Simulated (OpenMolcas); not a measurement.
**C8H18 (3,4-dimethylhexane): a chain of runs**

Wanted: the energy (HF/ANO-RCC-MB), then the excited states (CASSCF(4,4)/ANO-RCC-VDZ), then the excited states (CASPT2(4,4)/ANO-RCC-VDZ) of C8H18 (3,4-dimethylhexane). 

Program for the calculation: OpenMolcas 26.06.

### Step 1. The system as given

C8H18 has 26 atoms, charge 0, and is taken as a singlet. SMILES: `CCC(C)C(C)CC`. Geometry: relaxed at PBE0-D4/def2-TZVP. This is one conformer, not always the lowest.

Some bond lengths: C1–C2 1.520 Å, C2–C3 1.529 Å, C3–C4 1.524 Å, C3–C5 1.539 Å, C5–C6 1.526 Å, C5–C7 1.534 Å, C7–C8 1.521 Å, C1–H9 1.094 Å, C1–H10 1.092 Å, C1–H11 1.093 Å, C2–H12 1.093 Å, C2–H13 1.098 Å, C3–H14 1.100 Å, C4–H15 1.091 Å, C4–H16 1.090 Å, C4–H17 1.095 Å. Some angles: C1–C2–C3 114.8°, C2–C3–C4 111.0°, C2–C3–C5 111.8°, C4–C3–C5 111.1°, C3–C5–C6 112.0°, C3–C5–C7 113.8°, C6–C5–C7 110.2°, C5–C7–C8 115.3°, C1–C2–H12 108.1°, C1–C2–H13 109.7°.

### Step 2. A single-point energy at HF/ANO-RCC-MB (DKH2) (run 1)

step1.inp

```
&gateway
  coord
  26
  bohr
  C     -1.14970937    -4.16495638     3.34216962
  C     -1.61495995    -1.62705419     2.07832079
  C      0.72830045    -0.41158235     0.90272217
  C      2.77978713    -0.00340151     2.88221029
  C      0.08352589     2.07151778    -0.46770722
  C      2.40240882     3.24825024    -1.71454851
  C     -2.06811627     1.82037318    -2.39296019
  C     -1.62837700    -0.10752542    -4.47846194
  H     -0.22431049    -5.48115062     2.04298291
  H      0.03949528    -4.00319582     5.02005745
  H     -2.93002036    -5.02591560     3.93535465
  H     -3.04793927    -1.89312763     0.61491688
  H     -2.43717978    -0.30500180     3.44931710
  H      1.47719891    -1.73590242    -0.51249372
  H      3.25184072    -1.75895708     3.85485232
  H      4.52457126     0.71015908     2.04978593
  H      2.15504367     1.35909103     4.31008735
  H     -0.58127976     3.39886141     0.98643704
  H      3.79192444     3.88206438    -0.33089104
  H      3.34689394     1.90805647    -2.97405097
  H      1.86497071     4.89363477    -2.84233706
  H     -2.36366944     3.68269827    -3.24768332
  H     -3.83387636     1.37704343    -1.41521589
  H     -1.46718336    -2.02559743    -3.72994142
  H     -3.19552688    -0.10110035    -5.82205722
  H      0.09599809     0.29234063    -5.54124392
  basis=ANO-RCC-MB
  group=NoSym

&seward

&scf
  prorbitals=1 1
```

On the command line:

```bash
$ export MOLCAS_MEM=1860
$ pymolcas step1.inp > step1.log
```

Standard output:

```text
--- Start Module: gateway ---
[...]
--- Stop Module: gateway /rc=_RC_ALL_IS_WELL_ ---
--- Start Module: seward ---
[...]
      Basis functions           58
--- Stop Module: seward /rc=_RC_ALL_IS_WELL_ ---
[...]
--- Start Module: scf ---
[...]
       Convergence after   8 Iterations
[...]
::    Total SCF energy                               -313.2048871150
[...]
      Total spin, S                                     0.0000000000
[...]
      Total electronic charge=   66.000000
      Total            charge=   -0.000000
[...]
      Dipole Moment (debye):
      Origin of the operator (angstrom)=   -0.0238    0.0421    0.0077
                   X= -9.9028E-02               Y=  7.3338E-02               Z= -1.6040E-02           Total=  1.2427E-01
      Quadrupole Moment (debye*angstrom):
[...]
--- Stop Module: scf /rc=_RC_ALL_IS_WELL_ ---
[...]
```

Wall time 20 s (1 thread of Arm Neoverse V1, shared host); peak memory 0.4 GiB.

### Step 3. The excited states at CASSCF(4,4)/ANO-RCC-VDZ (DKH2, RICD fitting, 3 states averaged) (run 2)

step2.input

```
>>> EXPORT MOLCAS_PRINT=2

&gateway
 coord
 26
 bohr
 C     -1.14970937    -4.16495638     3.34216962
 C     -1.61495995    -1.62705419     2.07832079
 C      0.72830045    -0.41158235     0.90272217
 C      2.77978713    -0.00340151     2.88221029
 C      0.08352589     2.07151778    -0.46770722
 C      2.40240882     3.24825024    -1.71454851
 C     -2.06811627     1.82037318    -2.39296019
 C     -1.62837700    -0.10752542    -4.47846194
 H     -0.22431049    -5.48115062     2.04298291
 H      0.03949528    -4.00319582     5.02005745
 H     -2.93002036    -5.02591560     3.93535465
 H     -3.04793927    -1.89312763     0.61491688
 H     -2.43717978    -0.30500180     3.44931710
 H      1.47719891    -1.73590242    -0.51249372
 H      3.25184072    -1.75895708     3.85485232
 H      4.52457126     0.71015908     2.04978593
 H      2.15504367     1.35909103     4.31008735
 H     -0.58127976     3.39886141     0.98643704
 H      3.79192444     3.88206438    -0.33089104
 H      3.34689394     1.90805647    -2.97405097
 H      1.86497071     4.89363477    -2.84233706
 H     -2.36366944     3.68269827    -3.24768332
 H     -3.83387636     1.37704343    -1.41521589
 H     -1.46718336    -2.02559743    -3.72994142
 H     -3.19552688    -0.10110035    -5.82205722
 H      0.09599809     0.29234063    -5.54124392
 basis=ANO-RCC-MB
 group=NoSym

&seward

&rasscf
 fileorb=$CurrDir/step1.ScfOrb
 spin=1
 nactel=4 0 0
 inactive=31
 ras2=4
 ciroot=3 3 1
 orblisting=Nothing
>>> COPY $Project.RunFile RUNFIL1
>>> COPY $Project.RasOrb INPORB

&gateway
 coord
 26
 bohr
 C     -1.14970937    -4.16495638     3.34216962
 C     -1.61495995    -1.62705419     2.07832079
 C      0.72830045    -0.41158235     0.90272217
 C      2.77978713    -0.00340151     2.88221029
 C      0.08352589     2.07151778    -0.46770722
 C      2.40240882     3.24825024    -1.71454851
 C     -2.06811627     1.82037318    -2.39296019
 C     -1.62837700    -0.10752542    -4.47846194
 H     -0.22431049    -5.48115062     2.04298291
 H      0.03949528    -4.00319582     5.02005745
 H     -2.93002036    -5.02591560     3.93535465
 H     -3.04793927    -1.89312763     0.61491688
 H     -2.43717978    -0.30500180     3.44931710
 H      1.47719891    -1.73590242    -0.51249372
 H      3.25184072    -1.75895708     3.85485232
 H      4.52457126     0.71015908     2.04978593
 H      2.15504367     1.35909103     4.31008735
 H     -0.58127976     3.39886141     0.98643704
 H      3.79192444     3.88206438    -0.33089104
 H      3.34689394     1.90805647    -2.97405097
 H      1.86497071     4.89363477    -2.84233706
 H     -2.36366944     3.68269827    -3.24768332
 H     -3.83387636     1.37704343    -1.41521589
 H     -1.46718336    -2.02559743    -3.72994142
 H     -3.19552688    -0.10110035    -5.82205722
 H      0.09599809     0.29234063    -5.54124392
 basis=ANO-RCC-VDZ
 group=NoSym
 ricd

&seward
>>> COPY $Project.RunFile RUNFIL2

&expbas

&rasscf
 fileorb=$Project.ExpOrb
 spin=1
 nactel=4 0 0
 inactive=31
 ras2=4
 ciroot=3 3 1
 orblisting=Nothing
 orbappear=Compact
```

On the command line:

```bash
$ export MOLCAS_MEM=1860
$ pymolcas step2.input > step2.log
```

Standard output:

```text
[...]
      Basis functions           58
[...]
      Number of active orbitals                  4
[...]
      Spin quantum number                      0.0
[...]
      Active orbitals                            4
[...]
      Number of CSFs                            20
[...]
      Number of root(s) required                 3
[...]
      Convergence after 44 iterations
[...]
      Natural orbitals and occupation numbers for root  1
      sym 1:   1.994931   1.995696   0.004178   0.005195
      Natural orbitals and occupation numbers for root  2
      sym 1:   1.464910   1.530668   0.535139   0.469283
      Natural orbitals and occupation numbers for root  3
      sym 1:   1.600188   1.397078   0.602604   0.400131
      ************************************************************************************************************************
      *                                                    Final results                                                     *
[...]
::    RASSCF root number  1 Total energy:   -313.21055389
::    RASSCF root number  2 Total energy:   -312.56196822
::    RASSCF root number  3 Total energy:   -312.54206413
[...]
      Basis functions          108
[...]
      Convergence after 36 iterations
[...]
      Natural orbitals and occupation numbers for root  1
      sym 1:   1.999868   1.989951   0.000095   0.010087
      Natural orbitals and occupation numbers for root  2
      sym 1:   1.000237   1.990141   0.999520   0.010102
      Natural orbitals and occupation numbers for root  3
      sym 1:   1.998525   1.045830   0.953411   0.002234
[...]
::    RASSCF root number  1 Total energy:   -313.46145993
::    RASSCF root number  2 Total energy:   -313.12963566
::    RASSCF root number  3 Total energy:   -313.11818667
[...]
      Total electronic charge=   66.000000
      Total            charge=   -0.000000
[...]
```

Run time: 42 s. Hardware: 1 thread of Arm Neoverse V1, shared host; peak memory 0.4 GiB.

The roots found:

```
excited state  energy (eV)
            1        9.029
            2        9.341
```

### Step 4. The vertical excitations at CASPT2(4,4)/ANO-RCC-VDZ (DKH2, RICD fitting, ipea shift 0.25 Eh, pt2 variant MS, 3 states averaged) (run 3)

step3.inp

```
&gateway
  coord
  26
  bohr
  C     -1.14970937    -4.16495638     3.34216962
  C     -1.61495995    -1.62705419     2.07832079
  C      0.72830045    -0.41158235     0.90272217
  C      2.77978713    -0.00340151     2.88221029
  C      0.08352589     2.07151778    -0.46770722
  C      2.40240882     3.24825024    -1.71454851
  C     -2.06811627     1.82037318    -2.39296019
  C     -1.62837700    -0.10752542    -4.47846194
  H     -0.22431049    -5.48115062     2.04298291
  H      0.03949528    -4.00319582     5.02005745
  H     -2.93002036    -5.02591560     3.93535465
  H     -3.04793927    -1.89312763     0.61491688
  H     -2.43717978    -0.30500180     3.44931710
  H      1.47719891    -1.73590242    -0.51249372
  H      3.25184072    -1.75895708     3.85485232
  H      4.52457126     0.71015908     2.04978593
  H      2.15504367     1.35909103     4.31008735
  H     -0.58127976     3.39886141     0.98643704
  H      3.79192444     3.88206438    -0.33089104
  H      3.34689394     1.90805647    -2.97405097
  H      1.86497071     4.89363477    -2.84233706
  H     -2.36366944     3.68269827    -3.24768332
  H     -3.83387636     1.37704343    -1.41521589
  H     -1.46718336    -2.02559743    -3.72994142
  H     -3.19552688    -0.10110035    -5.82205722
  H      0.09599809     0.29234063    -5.54124392
  basis=ANO-RCC-VDZ
  group=NoSym
  ricd

&seward

&rasscf
  fileorb=$CurrDir/step2.RasOrb
  spin=1
  nactel=4 0 0
  inactive=31
  ras2=4
  ciroot=3 3 1
  orblisting=Nothing
  orbappear=Compact

&caspt2
  multistate=all
  imaginary=0.2

&rassi
  nrofjobiphs=1 all
  iphnames
  JOBMIX
  ejob
```

On the command line:

```bash
$ export MOLCAS_MEM=1860
$ pymolcas step3.inp > step3.log
```

Standard output:

```text
--- Start Module: gateway ---
[...]
      Basis functions          108
[...]
      Number of active orbitals                  4
[...]
      Spin quantum number                      0.0
[...]
      Active orbitals                            4
[...]
      Number of CSFs                            20
[...]
      Number of root(s) required                 3
[...]
      Convergence after  4 iterations
[...]
      printout of CI-coefficients larger than  0.05 for root  1
      energy=    -313.461460
      conf/sym  1111     Coeff  Weight
             1  2200  -0.99645 0.99292
             8  2002   0.07011 0.00491
[...]
      Natural orbitals and occupation numbers for root  1
      sym 1:   1.999868   1.989951   0.000095   0.010086
      Natural orbitals and occupation numbers for root  2
      sym 1:   1.000242   1.990140   0.999516   0.010102
      Natural orbitals and occupation numbers for root  3
      sym 1:   1.998526   1.045825   0.953416   0.002234
      ************************************************************************************************************************
      *                                                    Final results                                                     *
[...]
::    RASSCF root number  1 Total energy:   -313.46145996
::    RASSCF root number  2 Total energy:   -313.12963541
[...]
      Dipole Moment (debye):
      Origin of the operator (angstrom)=   -0.0238    0.0421    0.0077
                   X=  1.8797E+00               Y= -4.4250E+00               Z= -3.8105E-01           Total=  4.8228E+00
      Quadrupole Moment (debye*angstrom):
[...]
::    MS-CASPT2 Root  3     Total energy:   -313.88669870
[...]
::    RASSI State    1     Total energy:    -314.20970551505832
::    RASSI State    2     Total energy:    -313.89299312711148
::    RASSI State    3     Total energy:    -313.88669870150954
[...]
```

Wall time 17 s (1 thread of Arm Neoverse V1, shared host); peak memory 0.1 GiB.

The roots found:

| excited state | energy (eV) | strength |
| --- | --- | --- |
| 1 | 8.618 | 0.0302 |
| 2 | 8.789 | 0.0259 |

### Step 5. Results

| quantity | value |
| --- | --- |
| run 1, HF/ANO-RCC-MB: total energy | -313.20489 Eh |
| run 1, HF/ANO-RCC-MB: dipole moment | 0.12 D |
| run 1, HF/ANO-RCC-MB: HOMO energy | -12.95 eV |
| run 1, HF/ANO-RCC-MB: LUMO energy | 11.90 eV |
| run 1, HF/ANO-RCC-MB: HOMO–LUMO gap | 24.85 eV |
| run 2, CASSCF(4,4)/ANO-RCC-VDZ: energy of the lowest of 3 roots | -313.46146 Eh |
| run 2, CASSCF(4,4)/ANO-RCC-VDZ: dipole moment (CASSCF density) | 0.32 D |
| run 2, CASSCF(4,4)/ANO-RCC-VDZ: lowest excitation energy within this active space | 9.03 eV |
| run 3, CASPT2(4,4)/ANO-RCC-VDZ: energy of the lowest of 3 roots | -314.20971 Eh |
| run 3, CASPT2(4,4)/ANO-RCC-VDZ: dipole moment (CASSCF density) | 0.32 D |
| run 3, CASPT2(4,4)/ANO-RCC-VDZ: lowest excitation energy within this active space | 8.62 eV |

**Reading.** Mulliken charges (run 1, HF/ANO-RCC-MB) run from -0.47 on C8 to +0.15 on H11. The orbitals (run 2, CASSCF(4,4)/ANO-RCC-VDZ) are averaged over several states, so each root lies above its own optimum (it can stand above Hartree-Fock), and forces and dipoles share that bias. The basis has no diffuse functions, so Rydberg states are missing or pushed up, and the true lowest state may lie lower. The orbitals (run 3, CASPT2(4,4)/ANO-RCC-VDZ) are averaged over several states, so each root lies above its own optimum (it can stand above Hartree-Fock), and forces and dipoles share that bias. The brightest of the 2 transitions from the ground state lies at 8.62 eV (144 nm, f = 0.030).
